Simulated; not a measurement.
# SiB6: the cost of one run

Program: an electronic-structure code. Level of theory: DFT, r2SCAN, no spin polarisation, plane waves, PAW. These are calculated values, not measurements.

## 1. The system as given

Cell: a = 4.168 Å, b = 4.011 Å, c = 4.140 Å, α = 89.06°, β = 92.60°, γ = 91.37°. First neighbours, in Å: B1: 1 B at 1.39; B2: 1 B at 1.31; B3: 4 B at 1.66 to 1.84; B4: 1 B at 1.31; B5: 5 B at 1.78 to 1.94; B6: 1 B at 1.39; Si7: 24 B at 2.75 to 3.29.

Its coordinates follow in the input file.

The first density is read from a saved solution for the starting cell.

## 2. Relaxing

File input.yaml:

```yaml
crystal:
  lattice:
    - [4.16714253, -0.0483629, -0.09417391]
    - [-0.0483629, 4.01104133, 0.03279523]
    - [-0.09417391, 0.03279523, 4.13880436]
  atoms:
    - { symbol: B, position: [0.213703, 0.509278, 0.582371] }
    - { symbol: B, position: [0.519225, 0.180923, 0.518144] }
    - { symbol: B, position: [0.814863, 0.500147, 0.559672] }
    - { symbol: B, position: [0.488767, 0.854377, 0.522984] }
    - { symbol: B, position: [0.504688, 0.535476, 0.230971] }
    - { symbol: B, position: [0.483661, 0.478598, 0.791436] }
    - { symbol: Si, position: [0.976555, 0.976932, 0.04299] }
kpoints:
  mp_grid: { grid: [4, 5, 4], shift: [0.0, 0.0, 0.0] }
magnetization:
  spin_polarized: false
scf:
  occupations: { method: fermi_dirac }
  lower_state_search: "off"
hamiltonian:
  pseudopotentials: { kind: paw }
  xc: r2scan
basis:
  ecutwfc: 500
  fft_grid_basis: typed
relax:
  max_steps: 60
  cell: { p_target: 5.0 }
  f_tol: 0.03
output:
  forces: true
  stress: true
  eigenvalues: true
  populations: true
  elf: true
  write_potential: true
  volumetric_format: npy
  dos:
    e_range: [-12, 8]
    de: 0.05
    projected: { site_lists: { B: [B], Si: [Si] } }
  write_density: true
  bader: false
checkpoint:
  read: saved_state
```

Run with:

```console
$ dft run input.yaml --threads 2 --pin off --max-ram 2560MiB --backend cpu --events-out ev --progress --plain --runs-dir out
```

What time and memory should one allow on 2 threads of Arm Neoverse V1, shared host?

About 95 s, with a peak of 0.46 GiB.
